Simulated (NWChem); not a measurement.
```tsv
	SMILES	formula	geometry optimised at
A	CC(Cl)Cl	C2H4Cl2	PBE0/def2-SVP
B	O=S(=O)=O	SO3	PBE0/def2-SVP
C	BrC(Br)(F)Br	CBr3F	PBE0/def2-SVP
D	[SiH3]Cl	SiH3Cl	PBE0/def2-SVP
```

Question: Rank by dipole moment, lowest first, as NWChem gives it at TPSS/def2-TZVPD.

Answer: B (0.00 D), C (0.30 D), D (1.23 D), A (2.06 D)
